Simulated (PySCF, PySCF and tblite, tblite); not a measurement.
# C₃H₈BNO₂: a scan of ring puckering, part 2 of 4

PySCF and tblite. Atoms count from 0. Earlier steps stand in the parts before.

## Step 9: Shieldings, coordinate held at 8.2: BP86/pcSseg-1 in acetone

The job: settings as JSON, then the geometry in Å.

```
{"job": {"kind": "nmr", "xc": "BP86", "basis": "pcSseg-1", "solvent": "acetone", "every": 1, "pop": false}, "charge": 0, "multiplicity": 1}
O      2.225001     1.449449    -0.527434
B      1.555188     0.398745    -0.016751
O      2.120225    -0.383622     0.933999
C      0.062305     0.066178    -0.508019
C     -1.096750     0.762646     0.245939
C     -1.626840    -0.637788     0.568608
N     -0.405226    -1.243440     0.024886
H      3.099722     1.570677    -0.154342
H      1.532738    -1.096430     1.201784
H     -0.061023     0.162100    -1.593095
H     -1.744345     1.383692    -0.366124
H     -0.775562     1.326666     1.117915
H     -2.548066    -0.894110     0.035181
H     -1.759531    -0.869304     1.628559
H     -0.554629    -1.963071    -0.673048
```

The program printed:

```text
coarse grid: 12544 points
cycle   1  E = -348.9514637144  dE =  8.727e-01  |g| = 1.051e+00  |ddm| = 3.439e+00
cycle   2  E = -348.5367564411  dE =  4.147e-01  |g| = 1.820e+00  |ddm| = 1.996e+00
cycle   3  E = -349.1516984704  dE = -6.149e-01  |g| = 1.448e-01  |ddm| = 1.362e+00
cycle   4  E = -349.1555862156  dE = -3.888e-03  |g| = 6.370e-02  |ddm| = 1.631e-01
cycle   5  E = -349.1564687780  dE = -8.826e-04  |g| = 1.964e-02  |ddm| = 6.276e-02
cycle   6  E = -349.1565373575  dE = -6.858e-05  |g| = 7.558e-03  |ddm| = 1.811e-02
cycle   7  E = -349.1565471547  dE = -9.797e-06  |g| = 1.992e-03  |ddm| = 5.430e-03
final grid: 121216 points
cycle   8  E = -349.2372129378  dE = -7.436e-05  |g| = 9.326e-03  |ddm| = 3.601e-02
cycle   9  E = -349.2371707789  dE =  4.216e-05  |g| = 1.706e-02  |ddm| = 1.832e-02
cycle  10  E = -349.2372316955  dE = -6.092e-05  |g| = 1.222e-03  |ddm| = 1.147e-02
cycle  11  E = -349.2372321139  dE = -4.184e-07  |g| = 4.528e-04  |ddm| = 1.025e-03
cycle  12  E = -349.2372321450  dE = -3.112e-08  |g| = 1.248e-04  |ddm| = 3.364e-04
cycle  13  E = -349.2372321473  dE = -2.313e-09  |g| = 4.620e-05  |ddm| = 9.791e-05
cycle  14  E = -349.2372321477  dE = -3.845e-10  |g| = 4.726e-06  |ddm| = 3.182e-05
converged SCF energy = -349.2372321477

GIAO shielding tensors (ppm)
atom      isotropic    diamagn.    paramagn.     s11        s22        s33       span
  0 O      228.235     386.033    -157.798    130.681    261.114    292.910    162.228
  1 B       67.159     195.152    -127.993     51.374     59.182     90.921     39.547
  2 O      204.510     391.019    -186.510     75.180    233.657    304.692    229.511
  3 C      131.522     252.135    -120.613    102.182    123.723    168.661     66.479
  4 C      158.199     250.747     -92.548    142.330    151.823    180.444     38.114
  5 C      130.565     247.791    -117.226    103.021    121.553    167.120     64.099
  6 N      222.175     321.025     -98.850    178.369    234.949    253.206     74.837
  7 H       27.009      28.620      -1.610     20.885     22.772     37.372     16.488
  8 H       24.739      33.288      -8.549     16.933     24.775     32.510     15.577
  9 H       27.717      32.603      -4.886     25.246     27.139     30.767      5.522
 10 H       29.167      30.446      -1.279     26.159     27.262     34.080      7.921
 11 H       29.411      31.312      -1.901     26.607     28.380     33.246      6.639
 12 H       27.418      29.529      -2.111     24.694     25.636     31.923      7.229
 13 H       27.800      29.587      -1.786     24.220     25.639     33.543      9.323
 14 H       30.250      33.154      -2.904     24.535     27.608     38.606     14.071
```

It took 13 s on 1 thread of AMD EPYC 7B13, shared host; peak memory 0.64 GiB.

Key values: HOMO -5.08 eV, LUMO 0.24 eV; dipole 1.67 D.

## Step 10: Shieldings, coordinate held at 34.9: BP86/pcSseg-1 in acetone

The job: settings as JSON, then the geometry in Å.

```
{"job": {"kind": "nmr", "xc": "BP86", "basis": "pcSseg-1", "solvent": "acetone", "every": 1, "pop": false}, "charge": 0, "multiplicity": 1}
O      2.177270     1.345846    -0.872393
B      1.566627     0.417425    -0.111102
O      2.253757    -0.200958     0.881878
C      0.028025     0.055584    -0.366700
C     -1.060406     0.720870     0.501453
C     -1.773928    -0.615132     0.301538
N     -0.436874    -1.203954     0.346485
H      3.089635     1.509113    -0.627450
H      1.727175    -0.842642     1.362544
H     -0.271939     0.068955    -1.419483
H     -1.530231     1.627326     0.125112
H     -0.729553     0.847595     1.525040
H     -2.271892    -0.677621    -0.672372
H     -2.448299    -0.971929     1.086606
H     -0.319721    -2.069015    -0.182551
```

The program printed:

```text
coarse grid: 12544 points
cycle   1  E = -348.9458162763  dE =  8.915e-01  |g| = 1.047e+00  |ddm| = 3.408e+00
cycle   2  E = -348.5247628865  dE =  4.211e-01  |g| = 1.825e+00  |ddm| = 2.047e+00
cycle   3  E = -349.1443692960  dE = -6.196e-01  |g| = 1.400e-01  |ddm| = 1.407e+00
cycle   4  E = -349.1479748504  dE = -3.606e-03  |g| = 6.307e-02  |ddm| = 1.580e-01
cycle   5  E = -349.1488657276  dE = -8.909e-04  |g| = 1.811e-02  |ddm| = 6.324e-02
cycle   6  E = -349.1489304839  dE = -6.476e-05  |g| = 5.469e-03  |ddm| = 1.735e-02
cycle   7  E = -349.1489352561  dE = -4.772e-06  |g| = 2.304e-03  |ddm| = 4.589e-03
final grid: 121216 points
cycle   8  E = -349.2286923466  dE = -7.216e-05  |g| = 9.435e-03  |ddm| = 3.140e-02
cycle   9  E = -349.2286457632  dE =  4.658e-05  |g| = 1.783e-02  |ddm| = 1.886e-02
cycle  10  E = -349.2287110795  dE = -6.532e-05  |g| = 1.246e-03  |ddm| = 1.188e-02
cycle  11  E = -349.2287113809  dE = -3.014e-07  |g| = 4.793e-04  |ddm| = 1.109e-03
cycle  12  E = -349.2287114200  dE = -3.917e-08  |g| = 1.317e-04  |ddm| = 3.780e-04
cycle  13  E = -349.2287114228  dE = -2.753e-09  |g| = 3.971e-05  |ddm| = 1.046e-04
cycle  14  E = -349.2287114231  dE = -2.851e-10  |g| = 5.919e-06  |ddm| = 3.027e-05
converged SCF energy = -349.2287114231

GIAO shielding tensors (ppm)
atom      isotropic    diamagn.    paramagn.     s11        s22        s33       span
  0 O      223.072     385.971    -162.899    121.416    259.544    288.256    166.839
  1 B       68.533     194.330    -125.797     54.249     60.252     91.099     36.851
  2 O      205.800     390.417    -184.616     77.743    249.558    290.100    212.357
  3 C      120.423     253.952    -133.528     82.098    126.658    152.514     70.416
  4 C      147.855     248.804    -100.949    125.964    156.026    161.575     35.611
  5 C      125.531     250.727    -125.196     97.710    129.149    149.734     52.024
  6 N      201.104     320.564    -119.461    151.907    207.590    243.814     91.907
  7 H       27.042      28.478      -1.435     21.109     22.683     37.335     16.227
  8 H       25.688      33.419      -7.731     18.408     25.876     32.780     14.372
  9 H       28.465      33.383      -4.919     26.474     28.086     30.833      4.359
 10 H       30.004      30.295      -0.291     26.190     27.047     36.775     10.585
 11 H       29.594      31.621      -2.027     27.159     28.828     32.795      5.636
 12 H       28.030      30.722      -2.692     25.705     26.212     32.172      6.467
 13 H       28.425      29.683      -1.259     24.013     25.414     35.846     11.833
 14 H       30.475      33.397      -2.922     24.682     26.049     40.695     16.013
```

Run time: 13 s. Hardware: 1 thread of AMD EPYC 7B13, shared host; peak memory 0.7 GiB.

This run: HOMO -5.66 eV, LUMO 0.11 eV; dipole 1.18 D.

## Step 11: Shieldings, coordinate held at -28.3: BP86/pcSseg-1 in acetone

The job: settings as JSON, then the geometry in Å.

```
{"job": {"kind": "nmr", "xc": "BP86", "basis": "pcSseg-1", "solvent": "acetone", "every": 1, "pop": false}, "charge": 0, "multiplicity": 1}
O      2.031693     1.523146     0.119740
B      1.444471     0.311837     0.147441
O      2.019738    -0.712658     0.821776
C      0.070471     0.073927    -0.647170
C     -1.206301     0.738777    -0.101465
C     -1.249927    -0.493885     0.800157
N     -0.537003    -1.265874    -0.247236
H      2.857275     1.567552     0.604697
H      1.506386    -1.522865     0.766569
H      0.219305     0.174567    -1.727758
H     -2.013439     0.740657    -0.830779
H     -1.111923     1.720561     0.361491
H     -2.222740    -0.892681     1.097506
H     -0.607150    -0.392249     1.672708
H     -1.205812    -1.545761    -0.959596
```

The program printed:

```text
coarse grid: 12544 points
cycle   1  E = -348.9448030393  dE =  8.784e-01  |g| = 1.046e+00  |ddm| = 3.416e+00
cycle   2  E = -348.5266283397  dE =  4.182e-01  |g| = 1.821e+00  |ddm| = 2.052e+00
cycle   3  E = -349.1421856106  dE = -6.156e-01  |g| = 1.468e-01  |ddm| = 1.421e+00
cycle   4  E = -349.1461270240  dE = -3.941e-03  |g| = 6.621e-02  |ddm| = 1.682e-01
cycle   5  E = -349.1471080420  dE = -9.810e-04  |g| = 1.820e-02  |ddm| = 6.720e-02
cycle   6  E = -349.1471678969  dE = -5.985e-05  |g| = 6.868e-03  |ddm| = 1.725e-02
cycle   7  E = -349.1471758126  dE = -7.916e-06  |g| = 2.050e-03  |ddm| = 5.169e-03
final grid: 121216 points
cycle   8  E = -349.2286719147  dE = -7.100e-05  |g| = 1.028e-02  |ddm| = 3.412e-02
cycle   9  E = -349.2286183037  dE =  5.361e-05  |g| = 1.923e-02  |ddm| = 2.042e-02
cycle  10  E = -349.2286939813  dE = -7.568e-05  |g| = 1.270e-03  |ddm| = 1.288e-02
cycle  11  E = -349.2286942995  dE = -3.181e-07  |g| = 4.899e-04  |ddm| = 1.165e-03
cycle  12  E = -349.2286943433  dE = -4.384e-08  |g| = 1.396e-04  |ddm| = 3.890e-04
cycle  13  E = -349.2286943463  dE = -3.030e-09  |g| = 4.223e-05  |ddm| = 1.066e-04
cycle  14  E = -349.2286943467  dE = -3.275e-10  |g| = 4.524e-06  |ddm| = 3.212e-05
converged SCF energy = -349.2286943467

GIAO shielding tensors (ppm)
atom      isotropic    diamagn.    paramagn.     s11        s22        s33       span
  0 O      220.707     386.459    -165.752    116.516    254.334    291.270    174.754
  1 B       66.068     194.796    -128.728     51.758     56.236     90.209     38.452
  2 O      198.868     390.672    -191.804     54.684    246.224    295.696    241.012
  3 C      128.435     253.870    -125.435    104.631    123.143    157.531     52.901
  4 C      143.220     250.389    -107.169    115.336    155.387    158.936     43.600
  5 C      126.952     250.783    -123.831    103.149    121.920    155.787     52.638
  6 N      181.889     322.154    -140.266    139.117    194.820    211.730     72.613
  7 H       26.706      28.670      -1.964     20.905     22.378     36.834     15.929
  8 H       24.759      32.902      -8.144     17.162     25.011     32.103     14.941
  9 H       28.512      32.300      -3.788     24.781     27.321     33.433      8.652
 10 H       28.679      31.600      -2.922     26.943     27.177     31.916      4.973
 11 H       29.326      30.887      -1.561     24.700     27.130     36.148     11.448
 12 H       28.452      30.023      -1.571     25.057     25.501     34.797      9.740
 13 H       28.082      31.855      -3.773     25.523     27.342     31.381      5.857
 14 H       29.238      33.714      -4.476     25.644     27.191     34.878      9.234
```

It took 13 s on 1 thread of AMD EPYC 7B13, shared host; peak memory 0.68 GiB.

Key values: HOMO -5.26 eV, LUMO 0.19 eV; dipole 1.39 D.

## Step 12: Shieldings, coordinate held at -15.1: BP86/pcSseg-1 in acetone

The job: settings as JSON, then the geometry in Å.

```
{"job": {"kind": "nmr", "xc": "BP86", "basis": "pcSseg-1", "solvent": "acetone", "every": 1, "pop": false}, "charge": 0, "multiplicity": 1}
O      2.124563     1.513429    -0.124353
B      1.484542     0.346768     0.084210
O      2.022763    -0.599796     0.888946
C      0.066969     0.067278    -0.623131
C     -1.155893     0.761464     0.015220
C     -1.387065    -0.566825     0.739143
N     -0.462674    -1.267890    -0.180545
H      2.959812     1.585254     0.340502
H      1.466582    -1.382662     0.940080
H      0.127103     0.178895    -1.709395
H     -1.936898     0.992434    -0.706448
H     -0.955372     1.635073     0.631261
H     -2.407686    -0.952703     0.765206
H     -0.970862    -0.579711     1.748437
H     -0.976235    -1.719545    -0.930528
```

The program printed:

```text
coarse grid: 12544 points
cycle   1  E = -348.9498551147  dE =  8.663e-01  |g| = 1.050e+00  |ddm| = 3.432e+00
cycle   2  E = -348.5327205231  dE =  4.171e-01  |g| = 1.822e+00  |ddm| = 2.038e+00
cycle   3  E = -349.1489925791  dE = -6.163e-01  |g| = 1.476e-01  |ddm| = 1.401e+00
cycle   4  E = -349.1529819196  dE = -3.989e-03  |g| = 6.606e-02  |ddm| = 1.676e-01
cycle   5  E = -349.1539322903  dE = -9.504e-04  |g| = 1.953e-02  |ddm| = 6.573e-02
cycle   6  E = -349.1539978487  dE = -6.556e-05  |g| = 7.927e-03  |ddm| = 1.801e-02
cycle   7  E = -349.1540086700  dE = -1.082e-05  |g| = 1.929e-03  |ddm| = 5.651e-03
cycle   8  E = -349.1540093469  dE = -6.769e-07  |g| = 5.176e-04  |ddm| = 1.615e-03
final grid: 121216 points
cycle   9  E = -349.2352466985  dE = -8.270e-05  |g| = 6.881e-03  |ddm| = 3.338e-02
cycle  10  E = -349.2352246633  dE =  2.204e-05  |g| = 1.218e-02  |ddm| = 1.457e-02
cycle  11  E = -349.2352574840  dE = -3.282e-05  |g| = 1.131e-03  |ddm| = 9.098e-03
cycle  12  E = -349.2352576818  dE = -1.978e-07  |g| = 4.336e-04  |ddm| = 1.062e-03
cycle  13  E = -349.2352577301  dE = -4.832e-08  |g| = 1.281e-04  |ddm| = 3.572e-04
cycle  14  E = -349.2352577328  dE = -2.739e-09  |g| = 4.440e-05  |ddm| = 9.632e-05
cycle  15  E = -349.2352577332  dE = -3.375e-10  |g| = 9.137e-06  |ddm| = 3.031e-05
converged SCF energy = -349.2352577332

GIAO shielding tensors (ppm)
atom      isotropic    diamagn.    paramagn.     s11        s22        s33       span
  0 O      224.927     386.430    -161.502    124.596    257.409    292.777    168.181
  1 B       66.110     195.029    -128.919     50.589     57.213     90.528     39.938
  2 O      201.186     390.885    -189.699     62.018    239.483    302.057    240.040
  3 C      131.870     253.410    -121.540    108.239    121.440    165.931     57.693
  4 C      150.230     250.297    -100.067    124.357    155.322    171.011     46.653
  5 C      130.254     249.825    -119.571    106.496    118.420    165.846     59.350
  6 N      206.481     321.192    -114.711    163.579    209.270    246.595     83.015
  7 H       26.826      28.740      -1.914     20.862     22.591     37.025     16.164
  8 H       24.444      32.955      -8.511     16.682     24.578     32.072     15.390
  9 H       28.259      32.444      -4.185     25.011     27.401     32.365      7.355
 10 H       28.477      30.941      -2.464     26.278     26.989     32.163      5.885
 11 H       29.467      30.970      -1.504     25.587     27.753     35.060      9.472
 12 H       28.104      29.669      -1.565     25.258     25.436     33.617      8.359
 13 H       27.709      31.129      -3.419     24.675     26.617     31.836      7.161
 14 H       29.114      33.262      -4.148     24.582     27.165     35.593     11.011
```

It took 13 s on 1 thread of AMD EPYC 7B13, shared host; peak memory 0.71 GiB.

In short: HOMO -5.15 eV, LUMO 0.21 eV; dipole 1.71 D.

## Step 13: Shieldings, coordinate held at 0.4: BP86/pcSseg-1 in acetone

The job: settings as JSON, then the geometry in Å.

```
{"job": {"kind": "nmr", "xc": "BP86", "basis": "pcSseg-1", "solvent": "acetone", "every": 1, "pop": false}, "charge": 0, "multiplicity": 1}
O      2.218308     1.463789    -0.421723
B      1.535495     0.387906     0.013590
O      2.064206    -0.437294     0.947852
C      0.065774     0.073245    -0.554947
C     -1.111420     0.765031     0.173572
C     -1.548732    -0.630163     0.632071
N     -0.411904    -1.254139    -0.064790
H      3.077199     1.571564    -0.010003
H      1.471101    -1.167789     1.148466
H      0.001194     0.189592    -1.641321
H     -1.815192     1.270599    -0.483062
H     -0.816385     1.441418     0.972148
H     -2.537815    -0.940576     0.283064
H     -1.489102    -0.803378     1.710159
H     -0.683048    -1.891024    -0.804547
```

The program printed:

```text
coarse grid: 12544 points
cycle   1  E = -348.9503064347  dE =  8.679e-01  |g| = 1.051e+00  |ddm| = 3.446e+00
cycle   2  E = -348.5364529810  dE =  4.139e-01  |g| = 1.819e+00  |ddm| = 1.997e+00
cycle   3  E = -349.1503258859  dE = -6.139e-01  |g| = 1.465e-01  |ddm| = 1.364e+00
cycle   4  E = -349.1542870917  dE = -3.961e-03  |g| = 6.464e-02  |ddm| = 1.643e-01
cycle   5  E = -349.1551892641  dE = -9.022e-04  |g| = 1.996e-02  |ddm| = 6.311e-02
cycle   6  E = -349.1552585749  dE = -6.931e-05  |g| = 7.877e-03  |ddm| = 1.817e-02
cycle   7  E = -349.1552693389  dE = -1.076e-05  |g| = 1.945e-03  |ddm| = 5.568e-03
cycle   8  E = -349.1552700366  dE = -6.977e-07  |g| = 5.174e-04  |ddm| = 1.626e-03
final grid: 121216 points
cycle   9  E = -349.2362243982  dE = -7.974e-05  |g| = 6.803e-03  |ddm| = 3.380e-02
cycle  10  E = -349.2362038847  dE =  2.051e-05  |g| = 1.190e-02  |ddm| = 1.401e-02
cycle  11  E = -349.2362351297  dE = -3.125e-05  |g| = 1.028e-03  |ddm| = 8.640e-03
cycle  12  E = -349.2362353126  dE = -1.829e-07  |g| = 3.798e-04  |ddm| = 9.921e-04
cycle  13  E = -349.2362353374  dE = -2.470e-08  |g| = 1.131e-04  |ddm| = 3.011e-04
cycle  14  E = -349.2362353396  dE = -2.255e-09  |g| = 4.011e-05  |ddm| = 8.893e-05
cycle  15  E = -349.2362353399  dE = -2.615e-10  |g| = 1.063e-05  |ddm| = 2.754e-05
converged SCF energy = -349.2362353399

GIAO shielding tensors (ppm)
atom      isotropic    diamagn.    paramagn.     s11        s22        s33       span
  0 O      228.438     386.127    -157.689    131.190    260.753    293.371    162.180
  1 B       66.847     195.257    -128.410     50.903     58.841     90.797     39.895
  2 O      204.085     391.077    -186.991     73.169    233.253    305.834    232.665
  3 C      132.470     252.332    -119.862    104.985    122.792    169.632     64.647
  4 C      157.289     250.829     -93.539    138.532    152.740    180.595     42.063
  5 C      131.136     247.977    -116.841    104.543    120.042    168.823     64.281
  6 N      221.349     320.998     -99.650    176.875    229.468    257.704     80.828
  7 H       26.982      28.681      -1.699     20.860     22.757     37.329     16.469
  8 H       24.542      33.139      -8.598     16.720     24.552     32.354     15.634
  9 H       27.854      32.566      -4.712     25.169     27.247     31.145      5.977
 10 H       28.823      30.534      -1.711     26.277     26.873     33.320      7.043
 11 H       29.454      31.186      -1.731     26.374     28.278     33.711      7.337
 12 H       27.571      29.409      -1.837     24.928     25.484     32.302      7.374
 13 H       27.643      29.960      -2.318     24.152     25.903     32.873      8.721
 14 H       29.809      33.125      -3.316     24.401     27.556     37.471     13.070
```

Run time: 13 s. Hardware: 1 thread of AMD EPYC 7B13, shared host; peak memory 0.71 GiB.

Key values: HOMO -5.05 eV, LUMO 0.25 eV; dipole 1.78 D.

## Step 14: Shieldings, coordinate held at 15.8: BP86/pcSseg-1 in acetone

The job: settings as JSON, then the geometry in Å.

```
{"job": {"kind": "nmr", "xc": "BP86", "basis": "pcSseg-1", "solvent": "acetone", "every": 1, "pop": false}, "charge": 0, "multiplicity": 1}
O      2.212648     1.438565    -0.617055
B      1.566788     0.404861    -0.044717
O      2.173392    -0.344857     0.907673
C      0.057295     0.057438    -0.462240
C     -1.084168     0.759237     0.312820
C     -1.687973    -0.634980     0.501702
N     -0.404310    -1.230580     0.121553
H      3.100388     1.576239    -0.282594
H      1.602270    -1.046598     1.232609
H     -0.120732     0.128415    -1.542861
H     -1.675987     1.476701    -0.247922
H     -0.748290     1.208613     1.243354
H     -2.510809    -0.838557    -0.193230
H     -2.000817    -0.909683     1.512168
H     -0.456486    -2.012425    -0.523203
```

The program printed:

```text
coarse grid: 12544 points
cycle   1  E = -348.9527042164  dE =  8.781e-01  |g| = 1.050e+00  |ddm| = 3.429e+00
cycle   2  E = -348.5366798627  dE =  4.160e-01  |g| = 1.821e+00  |ddm| = 2.008e+00
cycle   3  E = -349.1528297836  dE = -6.161e-01  |g| = 1.430e-01  |ddm| = 1.371e+00
cycle   4  E = -349.1566155748  dE = -3.786e-03  |g| = 6.308e-02  |ddm| = 1.618e-01
cycle   5  E = -349.1574880979  dE = -8.725e-04  |g| = 1.921e-02  |ddm| = 6.299e-02
cycle   6  E = -349.1575558746  dE = -6.778e-05  |g| = 7.178e-03  |ddm| = 1.802e-02
cycle   7  E = -349.1575646511  dE = -8.776e-06  |g| = 2.050e-03  |ddm| = 5.284e-03
final grid: 121216 points
cycle   8  E = -349.2381110758  dE = -7.484e-05  |g| = 9.356e-03  |ddm| = 4.033e-02
cycle   9  E = -349.2380679090  dE =  4.317e-05  |g| = 1.721e-02  |ddm| = 1.853e-02
cycle  10  E = -349.2381298248  dE = -6.192e-05  |g| = 1.208e-03  |ddm| = 1.160e-02
cycle  11  E = -349.2381301093  dE = -2.846e-07  |g| = 4.555e-04  |ddm| = 1.014e-03
cycle  12  E = -349.2381301470  dE = -3.765e-08  |g| = 1.241e-04  |ddm| = 3.446e-04
cycle  13  E = -349.2381301493  dE = -2.304e-09  |g| = 4.535e-05  |ddm| = 9.635e-05
cycle  14  E = -349.2381301496  dE = -3.712e-10  |g| = 4.274e-06  |ddm| = 3.196e-05
converged SCF energy = -349.2381301496

GIAO shielding tensors (ppm)
atom      isotropic    diamagn.    paramagn.     s11        s22        s33       span
  0 O      227.607     385.987    -158.380    129.187    261.162    292.471    163.284
  1 B       67.448     195.014    -127.566     51.944     59.340     91.062     39.118
  2 O      204.670     390.850    -186.179     75.839    236.690    301.482    225.643
  3 C      129.960     252.402    -122.442     98.937    124.633    166.310     67.373
  4 C      156.763     250.351     -93.589    140.887    152.577    176.824     35.937
  5 C      129.518     248.371    -118.853    101.550    123.195    163.810     62.260
  6 N      219.503     320.990    -101.487    176.559    234.354    247.595     71.036
  7 H       27.026      28.554      -1.528     20.931     22.728     37.421     16.490
  8 H       24.951      33.361      -8.410     17.217     25.077     32.559     15.341
  9 H       27.736      32.714      -4.978     25.430     27.170     30.607      5.177
 10 H       29.494      30.398      -0.904     26.148     27.473     34.860      8.712
 11 H       29.382      31.424      -2.042     26.749     28.429     32.967      6.218
 12 H       27.400      29.811      -2.411     24.588     25.863     31.748      7.159
 13 H       28.011      29.452      -1.441     24.314     25.494     34.226      9.912
 14 H       30.538      33.224      -2.687     24.679     27.402     39.532     14.854
```

Run time: 13 s. Hardware: 1 thread of AMD EPYC 7B13, shared host; peak memory 0.64 GiB.

In short: HOMO -5.18 eV, LUMO 0.22 eV; dipole 1.53 D.

(Part 2 of 4 ends here.)
